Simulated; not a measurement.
# ScFeC6N6: from a guess to a relaxed structure, part 3 of 3

The task: take a trial cell of ScFeC6N6 to zero force and stress.

DFT PBE, scalar-relativistic, plane waves, PAW.

## 4. Full relaxation

The end of the coarse run is made exact in the group found at a tolerance of 0.06 Å and reduced to its primitive cell.

input.yaml reads:

```yaml
crystal:
  lattice:
    - [0.0, 5.5650668354, 5.5650668354]
    - [5.5650668354, 0.0, 5.5650668354]
    - [5.5650668354, 5.5650668354, 0.0]
  atoms:
    - { symbol: Sc, position: [0.0, 0.0, 0.0] }
    - { symbol: Fe, position: [0.5, 0.5, 0.5], spin: 4.3 }
    - { symbol: C, position: [0.7910624671, 0.2089375329, 0.2089375329] }
    - { symbol: C, position: [0.2089375329, 0.7910624671, 0.2089375329] }
    - { symbol: C, position: [0.2089375329, 0.2089375329, 0.7910624671] }
    - { symbol: C, position: [0.2089375329, 0.7910624671, 0.7910624671] }
    - { symbol: C, position: [0.7910624671, 0.2089375329, 0.7910624671] }
    - { symbol: C, position: [0.7910624671, 0.7910624671, 0.2089375329] }
    - { symbol: "N", position: [0.6861669361, 0.3138330639, 0.3138330639] }
    - { symbol: "N", position: [0.3138330639, 0.6861669361, 0.3138330639] }
    - { symbol: "N", position: [0.3138330639, 0.3138330639, 0.6861669361] }
    - { symbol: "N", position: [0.3138330639, 0.6861669361, 0.6861669361] }
    - { symbol: "N", position: [0.6861669361, 0.3138330639, 0.6861669361] }
    - { symbol: "N", position: [0.6861669361, 0.6861669361, 0.3138330639] }
basis:
  ecutwfc: 420
kpoints:
  mp_grid: { grid: [4, 4, 4] }
hamiltonian:
  xc: pbe
scf:
  occupations: { method: gaussian, width: 0.02 }
output:
  forces: true
  stress: true
  eigenvalues: true
  populations: true
magnetization:
  spin_polarized: true
relax:
  adjacent_minimum: "off"
  f_tol: 0.01
  max_steps: 80
  cell: { stress_tol: 0.05 }
```

Run with:

```
> dft run input.yaml --threads 1 --pin off --max-ram 2560MiB --backend cpu --events-out ev --progress --plain --runs-dir out
```

What it wrote:

```text
Warning: where an SCF of this run starts from atoms to list the orders of its open shells, Fe (site 1, from 0) starts with 4.00 μB on its 3d shell, in the place of the 4.30 μB that the deck gives it: its open shells can hold no more by Hund's first rule. To start from spheres of the given moment, type scf.initial_density.shell_occupations: []
Warning: RAYON_NUM_THREADS=1 ignored (pool sized by the plan → 1); use --threads N
Engine: dft, aarch64-unknown-linux-gnu
Pseudopotentials: kind: paw
Pseudopotential: Sc, paw, valence charge 11, recommended cutoff 420 eV (normal), Sc.paw
Pseudopotential: Fe, paw, valence charge 16, recommended cutoff 420 eV (normal), Fe.paw
Pseudopotential: C, paw, valence charge 4, recommended cutoff 420 eV (normal), C.paw
Pseudopotential: N, paw, valence charge 5, recommended cutoff 420 eV (normal), N.paw
Functional definition: PBE
  parameter kappa = 0.804
  parameter beta = 0.06672455060314922
  exchange = pbe_x(kappa = kappa, mu = beta*pi^2/3)
  correlation = pbe_c(beta = beta)
Crystal: 14 atoms, lattice volume = 344.700 Å³
Basis set: ecut = 420 eV, 6735 PW (Γ), exchange–correlation on 108×108×108 points (8 copies of the dense FFT grid, shifted against one another)
Bands: 57, of which v1, the nominal top of the filled ones, is band 41 counted from 1 (40 counted from 0)
Symmetry: 48 space group operations
Space group: Fm-3m (ITA 225), of the structure as read, at distance tolerance 7.0e-5 Å
Magnetic group: BNS 225.116 (UNI 1618), of the structure as read, at distance tolerance 7.0e-5 Å
k-points: 8 of 64
Non-local potential: Sc, projectors of the file, l = 0: 3, l = 1: 2, l = 2: 3, l = 3: 1
Non-local potential: Fe, projectors of the file, l = 0: 3, l = 1: 2, l = 2: 3, l = 3: 1
Non-local potential: C, projectors of the file, l = 0: 2, l = 1: 2, l = 2: 1
Non-local potential: N, projectors of the file, l = 0: 2, l = 1: 2, l = 2: 1
PAW form: soft (Blöchl's): semilocal exchange-correlation on the pseudo side does not see the compensation charge
PAW one-centre angular grid: Sc, 590 points (default); XC on 64 Gauss nodes
PAW one-centre angular grid: Fe, 590 points (default); XC on 64 Gauss nodes
PAW one-centre angular grid: C, 110 points (default); XC on 64 Gauss nodes
PAW one-centre angular grid: N, 110 points (default); XC on 64 Gauss nodes
Initial density: superposition of atomic densities (chi_scale 0.1, normalization cell, long waves kept (reshape's long-wave potential 0.13 eV rms))
Starting moments: Σ|m| = 4.3 μB on 1 of 14 sites
Initial wavefunctions: pseudopotential atomic-orbital guess
Functional: x = pbe(κ = 0.804, μ = 0.2195149727645171), c = pbe(β = 0.06672455060314922)
SCF iter   1: F=—  HF=-10428.855516 eV  |F-HF|=—  |Δ(HF+E_count)|=         —  Δρ=4.80e-2 (↑4.80e-2 ↓3.96e-2)  dr2=2.04e1  dr2_m=1.00e0  M=5.000 μB ∫|m|=5.007 μB  β_m=0.30  ethr=3.10e-3  ⟨swp⟩=5.4  Hψ=3310  notcnv=0  defer=28
Mixer restart at iter 1: flushing history
preconditioner: auto → Resta (q_TF=auto, 2.143 Å⁻¹)  ε∞=3.5  [insulator: Δε(μ)=0.350 eV  Ē_g=10.104 eV  σ=0.020 eV  W_gap=1.00  n_scr=58 (ndim 8)  ℏωp=16.1 eV  f_vac=0.327  D(μ)=0.00/eV (n_scr^D=0)  ε∞_Penn≈3.5]
spin=Collinear: Resta preconditioning applied to the charge; magnetization (m = ρ↑ − ρ↓) channel mixes plain (no charge-response kernel on spin).
SCF iter   2: F=—  HF=-10424.676733 eV  |F-HF|=—  |Δ(HF+E_count)|=    4.18e0  Δρ=3.13e-2 (↑3.13e-2 ↓2.70e-2)  dr2=8.47e0  dr2_m=4.66e-1  M=5.000 μB ∫|m|=5.008 μB  β_m=0.56  ethr=3.10e-3  ⟨swp⟩=2.7  Hψ=1679  notcnv=0  defer=160
SCF iter   3: F=—  HF=-10421.813378 eV  |F-HF|=—  |Δ(HF+E_count)|=    2.86e0  Δρ=1.02e-2 (↑9.85e-3 ↓1.02e-2)  dr2=1.79e0  dr2_m=8.61e-3  M=5.000 μB ∫|m|=5.017 μB  β_m=0.49  ethr=3.10e-3  ⟨swp⟩=2.4  Hψ=1547  notcnv=0  defer=160
SCF iter   4: F=—  HF=-10421.510131 eV  |F-HF|=—  |Δ(HF+E_count)|=   3.03e-1  Δρ=2.99e-3 (↑2.61e-3 ↓2.99e-3)  dr2=1.67e-1  dr2_m=1.25e-3  M=5.000 μB ∫|m|=5.017 μB  β_m=0.69  ethr=2.22e-3  ⟨swp⟩=2.3  Hψ=1160  notcnv=0  defer=154
SCF iter   5: F=—  HF=-10421.489161 eV  |F-HF|=—  |Δ(HF+E_count)|=         —  Δρ=2.37e-3 (↑1.81e-3 ↓2.37e-3)  dr2=7.49e-2  dr2_m=7.77e-4  M=5.000 μB ∫|m|=5.018 μB  β_m=0.69  ethr=2.06e-4  ⟨swp⟩=2.7  Hψ=1514  notcnv=0  defer=154
Mixer restart at iter 5: flushing history
SCF iter   6: F=—  HF=-10421.489242 eV  |F-HF|=—  |Δ(HF+E_count)|=   8.05e-5  Δρ=1.77e-3 (↑1.77e-3 ↓1.61e-3)  dr2=5.19e-2  dr2_m=1.84e-4  M=5.000 μB ∫|m|=5.018 μB  β_m=0.56  ethr=9.24e-5  ⟨swp⟩=2.9  Hψ=1792  notcnv=0  defer=157
SCF iter   7: F=—  HF=-10421.480863 eV  |F-HF|=—  |Δ(HF+E_count)|=   8.38e-3  Δρ=4.62e-4 (↑3.70e-4 ↓4.62e-4)  dr2=5.83e-3  dr2_m=6.93e-5  M=5.000 μB ∫|m|=5.018 μB  β_m=0.71  ethr=6.40e-5  ⟨swp⟩=2.5  Hψ=1605  notcnv=0  defer=157
SCF iter   8: F=—  HF=-10421.481720 eV  |F-HF|=—  |Δ(HF+E_count)|=   8.57e-4  Δρ=2.86e-4 (↑2.86e-4 ↓2.82e-4)  dr2=2.32e-3  dr2_m=7.50e-6  M=5.000 μB ∫|m|=5.018 μB  β_m=0.68  ethr=7.20e-6  ⟨swp⟩=2.3  Hψ=1497  notcnv=0  defer=155
SCF iter   9: F=—  HF=-10421.481437 eV  |F-HF|=—  |Δ(HF+E_count)|=   2.83e-4  Δρ=2.57e-4 (↑1.71e-4 ↓2.57e-4)  dr2=6.02e-4  dr2_m=1.08e-5  M=5.000 μB ∫|m|=5.018 μB  β_m=0.55  ethr=2.87e-6  ⟨swp⟩=2.0  Hψ=1463  notcnv=0  defer=155
SCF iter  10: F=—  HF=-10421.481313 eV  |F-HF|=—  |Δ(HF+E_count)|=   1.25e-4  Δρ=5.88e-5 (↑4.83e-5 ↓5.88e-5)  dr2=3.65e-5  dr2_m=2.59e-6  M=5.000 μB ∫|m|=5.018 μB  β_m=0.78  ethr=7.43e-7  ⟨swp⟩=2.4  Hψ=1467  notcnv=0  defer=155
SCF iter  11: F=—  HF=-10421.481356 eV  |F-HF|=—  |Δ(HF+E_count)|=   4.32e-5  Δρ=1.89e-5 (↑1.15e-5 ↓1.89e-5)  dr2=3.68e-6  dr2_m=8.62e-8  M=5.000 μB ∫|m|=5.018 μB  β_m=0.87  ethr=4.50e-8  ⟨swp⟩=2.0  Hψ=1345  notcnv=0  defer=155
SCF iter  12: F=—  HF=-10421.481338 eV  |F-HF|=—  |Δ(HF+E_count)|=   1.81e-5  Δρ=3.06e-6 (↑2.64e-6 ↓3.06e-6)  dr2=1.99e-7  dr2_m=7.06e-10  M=5.000 μB ∫|m|=5.018 μB  β_m=0.94  ethr=4.55e-9  ⟨swp⟩=2.0  Hψ=1243  notcnv=0  defer=155
SCF iter  13: F=-10421.481336 eV  HF=-10421.481336 eV  |F-HF|=6.38e-8  |Δ(HF+E_count)|=   1.41e-6  Δρ=3.01e-6 (↑8.07e-7 ↓3.01e-6)  dr2=5.71e-8  dr2_m=4.34e-9  M=5.000 μB ∫|m|=5.018 μB  ethr=1.23e-10  ⟨swp⟩=9.6  Hψ=4786  notcnv=0
SCF 1 converged in 13 iterations: F = -10421.481336 eV  dr2 = 5.71e-8
relax step   1: F+E_penalty+E_count = -10421.48133613 eV  Δ(F+E_penalty+E_count) = +0.000e0 eV  max|allowed force component| = 2.570e-2 eV/Å  Δτ_max = 0.0000 Å  P = +0.109 GPa  Ω = 344.700 Å³  (13 SCF iters, dr2 threshold 1.00e-7 eV, accepted)
[... 17 lines left out ...]
relax step   2: F+E_penalty+E_count = -10421.48030258 eV  Δ(F+E_penalty+E_count) = +1.034e-3 eV  max|allowed force component| = 1.006e-2 eV/Å  Δτ_max = 0.0008 Å  P = +0.007 GPa  Ω = 345.573 Å³  energy of the carried Pulay correction = -1.372e-3 eV  (9 SCF iters, dr2 threshold 4.13e-8 eV, accepted)
[... 12 lines left out ...]
relax step   3: F+E_penalty+E_count = -10421.48030147 eV  Δ(F+E_penalty+E_count) = +1.115e-6 eV  max|allowed force component| = 7.367e-4 eV/Å  Δτ_max = 0.0009 Å  P = -0.000 GPa  Ω = 345.601 Å³  energy of the carried Pulay correction = -1.416e-3 eV  (7 SCF iters, dr2 threshold 6.32e-9 eV, accepted)
[... 11 lines left out ...]
relax step   4: F+E_penalty+E_count = -10421.48242222 eV  Δ(F+E_penalty+E_count) = -2.121e-3 eV  max|allowed force component| = 7.679e-4 eV/Å  Δτ_max = 0.0000 Å  P = +0.007 GPa  Ω = 345.601 Å³  stress off target by 6.55e-3 GPa  SCF on the basis re-selected at this cell (its energy is not comparable with the rows above)  (6 SCF iters)
basis re-selected at this cell: Δ(F+E_penalty+E_count) = -2.121e-3 eV, ΔP = +0.007 GPa vs the last step (what re-selecting the basis moved, of the pressure what is left beyond the Pulay correction that the steps carried, after the strain that the cell walked since its last selection, with what the two solves' SCF thresholds leave and, on support functions, any second-order correction that the steps lacked; it is no measure of the basis error at this ecutwfc). This SCF's stress stands 6.55e-3 GPa from its target on what of the cell is left free (relax.cell.stress_tol is 5.00e-2 GPa) and its largest allowed force component is 7.68e-4 eV/Å (relax.f_tol is 1.00e-2 eV/Å): within both
SCF converged after 6 iterations
Magnetization: 5.0000 μB (43.0000 up, 38.0000 down)
Absolute magnetization: 5.0182 μB (∫|ρ↑−ρ↓|, with the PAW one-centre terms)
Spin contamination: 0.0043 ħ² per cell (⟨S²⟩ above its minimum at these occupations)
Per-site moments (μB) at R_I (Å): [(0.007737895944889372, 0.9600741656577609), (3.9101568940473954, 0.8559078031802096), (0.01543072329777383, 0.4816068774889871), (0.015430723297773844, 0.4816068774889871), (0.015430723297773822, 0.4816068774889871), (0.015430723297773914, 0.4816068774889881), (0.015430723297773896, 0.4816068774889881), (0.015430723297773853, 0.4816068774889878), (0.0384790270328592, 0.4816068774889871), (0.03847902703285915, 0.4816068774889871), (0.03847902703285922, 0.4816068774889871), (0.03847902703285938, 0.4816068774889881), (0.038479027032859436, 0.4816068774889881), (0.038479027032859416, 0.4816068774889878)]
Free energy (F): -10421.482422 eV
Harris-Foulkes:  -10421.482422 eV  (|F-HF|=3.25e-9)
Internal energy: -10421.482422 eV  (E = F + TS)
E sigma→0 (E₀):  -10421.482422 eV
Fermi energy:    -1.622051 eV
--- Per-component energies (eV) ---
  E_band       = -1269.406606
  E_kinetic    = 1868.092281
  E_local      = -10999.272075  (includes V_loc(G=0)·N_el)
  E_nonlocal   = 757.327059
  E_hartree    = 4363.705782
  E_xc         = -845.923557
  E_vxc        = -1060.651344  (∫ρ·V_xc dr)
  E_paw        = -3677.814751  (= ΣΔE_a)
  E_vpaw       = -562.315839  (= ΣTr[D̂ρ^β])
  E_aug_tail   = 0.001301  (compensation charges beyond the density's cutoff)
  E_ewald      = -1887.598462
  E_smearing   = -0.000000  (= −TS)
  E_closure    = 0.000000  (closes the sum)
  Σ components = -10421.482422   (vs F -10421.482422, Δ=0.00e0)
--- Forces (eV/Å), atoms counted from 1 ---
  atom   1  Sc     0.00000000     0.00000000     0.00000000
  atom   2  Fe     0.00000000     0.00000000     0.00000000
  atom   3  C      0.00062399    -0.00000000    -0.00000000
  atom   4  C     -0.00000000     0.00062399    -0.00000000
  atom   5  C     -0.00000000    -0.00000000     0.00062399
  atom   6  C     -0.00062399     0.00000000    -0.00000000
  atom   7  C      0.00000000    -0.00062399     0.00000000
  atom   8  C      0.00000000     0.00000000    -0.00062399
  atom   9  N      0.00076788     0.00000000     0.00000000
  atom  10  N      0.00000000     0.00076788     0.00000000
  atom  11  N      0.00000000     0.00000000     0.00076788
  atom  12  N     -0.00076788    -0.00000000    -0.00000000
  atom  13  N      0.00000000    -0.00076788     0.00000000
  atom  14  N     -0.00000000    -0.00000000    -0.00076788
  max |Σ_I F_I| component: 1.91e-17 eV/Å
--- Stress (GPa, compression-positive) ---
        0.006546      -0.000000      -0.000000
       -0.000000       0.006546      -0.000000
       -0.000000      -0.000000       0.006546
  P = ⅓ Tr σ = 0.0065 GPa (0.065 kbar)
--- Band table (eV; the first three rows and the last of 16) ---
  k-point 0 ↑: bands = ["-92.5453", "-58.4974", "-58.4974", "-58.4974", "-50.2196", "-28.7946", "-28.7946", "-28.7946", "-18.2228", "-18.0270", "-18.0270", "-18.0270", "-17.9792", "-17.9792", "-9.1805", "-8.2287", "-8.2287", "-7.3389", "-7.3389", "-7.3389", "-6.1741", "-6.1741", "-6.1741", "-5.8154", "-4.8633", "-4.8633", "-4.1959", "-4.1959", "-4.1959", "-4.0513", "-4.0513", "-4.0513", "-3.9407", "-3.9407", "-3.9407", "-3.8745", "-3.8745", "-3.8745", "-3.5536", "-3.5536", "-3.5536", "-2.1366", "-2.1366", "0.9586", "0.9586", "0.9586", "3.7166", "3.7166", "3.7166", "4.2684", "4.2684", "4.5367", "4.5367", "4.5367", "4.5529", "4.5673", "4.5673"]
[... 3 lines left out ...]
--- Relaxed structure (3 steps of the walk, 3 accepted, 1 SCFs on fresh bases) ---
  F+E_penalty+E_count = -10421.48242222 eV   max|allowed force component| = 7.679e-4 eV/Å   (the final SCF, on the basis selected at the relaxed cell)
  cell:  # Å, volume = 345.6011 Å³
    - [-1.4649194594574822e-34, 5.56991235473202, 5.56991235473202]
    - [5.56991235473202, -6.229888462094992e-35, 5.56991235473202]
    - [5.56991235473202, 5.56991235473202, 1.2877756661263464e-34]
  atoms:
    - { symbol: Sc, position: [2.609234576969792e-21, -7.653754759111412e-21, 1.7394897179798473e-21] }
    - { symbol: Fe, position: [0.49999999999999994, 0.49999999999999994, 0.49999999999999994] }
    - { symbol: C, position: [0.7910691969121054, 0.20893080308789458, 0.20893080308789458] }
    - { symbol: C, position: [0.20893080308789458, 0.7910691969121054, 0.20893080308789458] }
    - { symbol: C, position: [0.2089308030878946, 0.2089308030878946, 0.7910691969121054] }
    - { symbol: C, position: [0.20893080308789447, 0.7910691969121055, 0.7910691969121055] }
    - { symbol: C, position: [0.7910691969121055, 0.20893080308789447, 0.7910691969121055] }
    - { symbol: C, position: [0.7910691969121055, 0.7910691969121055, 0.20893080308789447] }
    - { symbol: N, position: [0.6862621775320042, 0.31373782246799564, 0.3137378224679957] }
    - { symbol: N, position: [0.31373782246799564, 0.6862621775320042, 0.3137378224679957] }
    - { symbol: N, position: [0.31373782246799564, 0.31373782246799564, 0.6862621775320042] }
    - { symbol: N, position: [0.31373782246799564, 0.6862621775320042, 0.6862621775320041] }
    - { symbol: N, position: [0.6862621775320042, 0.31373782246799564, 0.6862621775320041] }
    - { symbol: N, position: [0.6862621775320042, 0.6862621775320042, 0.31373782246799564] }
--- Löwdin populations: 14 sites ---
  site symbol       q [e]    m [muB]
     0     Sc      9.8160     0.0156
     1     Fe     14.4298     4.0265
     2      C      4.0735     0.0418
     3      C      4.0735     0.0418
     4      C      4.0735     0.0418
     5      C      4.0735     0.0418
     6      C      4.0735     0.0418
     7      C      4.0735     0.0418
     8      N      5.2563     0.1098
     9      N      5.2563     0.1098
    10      N      5.2563     0.1098
    11      N      5.2563     0.1098
    12      N      5.2563     0.1098
    13      N      5.2563     0.1098
  spilling = 0.009569 (of n_electrons = 81.000000)
```

Run time: 3.4 min. Hardware: 1 thread of Arm Neoverse N1, shared host; peak memory 0.81 GiB.

Step by step:

| step | energy from step 1 (eV/cell) | largest force component (eV/Å) | pressure (GPa) | volume (Å³) |
| --- | --- | --- | --- | --- |
| 1 | 0.0000 | 0.0257 | 0.11 | 344.70 |
| 2 | 0.0010 | 0.0101 | 0.01 | 345.57 |
| 3 | 0.0010 | 0.0007 | 0.00 | 345.60 |
| 4 | -0.0011 | 0.0008 | 0.01 | 345.60 |

Step 1 is the start. Step 4 repeats the geometry before it on a plane-wave basis chosen anew for that cell, so its energy need not be comparable with the rows above.

|  | before | after | change |
| --- | --- | --- | --- |
| a (Å) | 7.870 | 7.877 | +0.1 % |
| b (Å) | 7.870 | 7.877 | +0.1 % |
| c (Å) | 7.870 | 7.877 | +0.1 % |
| volume (Å³/atom) | 24.62 | 24.69 | +0.3 % |
| shortest distance (Å) | 1.168 | 1.168 | 0.0 % |
| space group (0.01 Å) | Fm-3m | Fm-3m | same |

Forces and stress were held to the start's 48 operations: a distortion of lower symmetry was not tested.

By site:

| atom | moment in the atom's sphere (μB) | Löwdin electrons |
| --- | --- | --- |
| Sc1 | 0.01 | 9.82 |
| Fe2 | 3.91 | 14.43 |
| C3 | 0.02 | 4.07 |
| C4 | 0.02 | 4.07 |
| C5 | 0.02 | 4.07 |
| C6 | 0.02 | 4.07 |
| C7 | 0.02 | 4.07 |
| C8 | 0.02 | 4.07 |
| N9 | 0.04 | 5.26 |
| N10 | 0.04 | 5.26 |
| N11 | 0.04 | 5.26 |
| N12 | 0.04 | 5.26 |
| N13 | 0.04 | 5.26 |
| N14 | 0.04 | 5.26 |

The Löwdin counts miss 0.78 of the 81 electrons, which the atomic orbitals do not span, so they are no charges.

## 5. What came out

The summary covers parts 1 to 3. Changes of volume or cell count from the first structure of part 1.

| quantity | value |
| --- | --- |
| symmetry at the end (tolerance 0.02 Å) | space group Fm-3m (No. 225) |
| conventional cell | a = 11.140 Å, b = 11.140 Å, c = 11.140 Å, α = 90.00°, β = 90.00°, γ = 90.00° |
| volume | 24.69 Å³/atom |
| energy over the elements (uncorrected; H, N, O, F and Cl as molecules) | +0.33 eV/atom |
| gap on the mesh | 0.70 eV |
| total moment | 5.00 μB/cell |

In words: The space group Fm-3m (No. 225) is kept, and the volume per atom grows by 21.3 % from the first guess. With a positive formation energy it can't be a ground state. No finished test with a distortion of lower symmetry is shown, so the end may be a saddle point. Other magnetic orders were not searched.
